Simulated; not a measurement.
# CaMg: the cost of one run

Program: an electronic-structure code. Level of theory: DFT PBE, scalar-relativistic, plane waves, PAW. These are calculated values, not measurements.

**1. The system as given**

The structure is monoclinic, space group P2/m (No. 10). The conventional cell has a = 5.580 Å, b = 4.027 Å, c = 26.362 Å, α = 90.00°, β = 90.00°, γ = 90.00°. Ca (site symmetry m) has 6 Mg at 3.44 Å and 4 Ca at 3.86 to 4.03 Å as nearest neighbours. Around Mg (site symmetry m) lie 6 Ca at 3.44 Å and 4 Mg at 3.86 to 4.03 Å. Ca (site symmetry m) is surrounded by 8 Mg at 3.44 Å and 6 Ca at 3.86 to 4.03 Å. Mg (site symmetry m) has 8 Ca at 3.44 Å and 6 Mg at 3.86 to 4.03 Å as nearest neighbours.

Structure file:

```
CELL_PARAMETERS angstrom
4.02737 0.00000 0.00000
0.00000 5.57959 0.00000
0.00000 0.00000 26.36201
ATOMIC_POSITIONS crystal
Ca 0.00000 0.28150 0.34140
Mg 0.50000 0.78150 0.34140
Ca 0.00000 0.80250 0.44713
Mg 0.50000 0.30250 0.44713
Ca 0.00000 0.32350 0.55287
Mg 0.50000 0.82350 0.55287
Ca 0.00000 0.84450 0.65860
Mg 0.50000 0.34450 0.65860
```

Slab cut from the bulk at the bulk's listed lattice constants, lower half held.

**2. Relaxing the atoms**

input.yaml reads:

```yaml
crystal:
  lattice:
    - [4.02737238, 0.0, 0.0]
    - [0.0, 5.57959415, 0.0]
    - [0.0, 0.0, 26.3620055177]
  atoms:
    - { symbol: Ca, position: [0.0, 0.28150113, 0.3414004293] }
    - { symbol: Mg, position: [0.5, 0.78150113, 0.3414004293] }
    - { symbol: Ca, position: [0.0, 0.80250189, 0.4471334798] }
    - { symbol: Mg, position: [0.5, 0.30250189, 0.4471334798] }
    - { symbol: Ca, position: [0.0, 0.32350265, 0.5528665202] }
    - { symbol: Mg, position: [0.5, 0.82350265, 0.5528665202] }
    - { symbol: Ca, position: [0.0, 0.8445034, 0.6585995707] }
    - { symbol: Mg, position: [0.5, 0.3445034, 0.6585995707] }
basis:
  ecutwfc: 420.0
  fft_grid_basis: typed
kpoints:
  mp_grid: { grid: [7, 5, 1] }
hamiltonian:
  xc: pbe
  pseudopotentials: { kind: paw }
scf:
  occupations: { method: gaussian, width: 0.1 }
output:
  forces: true
  eigenvalues: true
efield:
  axis: 3
  dipole_correction: true
  ramp_width: 0.04
relax:
  adjacent_minimum: "off"
  f_tol: 0.04
  max_steps: 40
  constraints: [{ sites: [0, 1, 2, 3] }]
```

On the command line:

```sh
dft run input.yaml --threads 1 --pin off --max-ram 2211MiB --backend cpu --events-out ev --progress --plain --runs-dir out
```

**Question.** How long does this run take on 1 thread of Arm Neoverse V2, shared host, and how much memory does it need?

About 2.6 min, with a peak of 0.67 GiB.
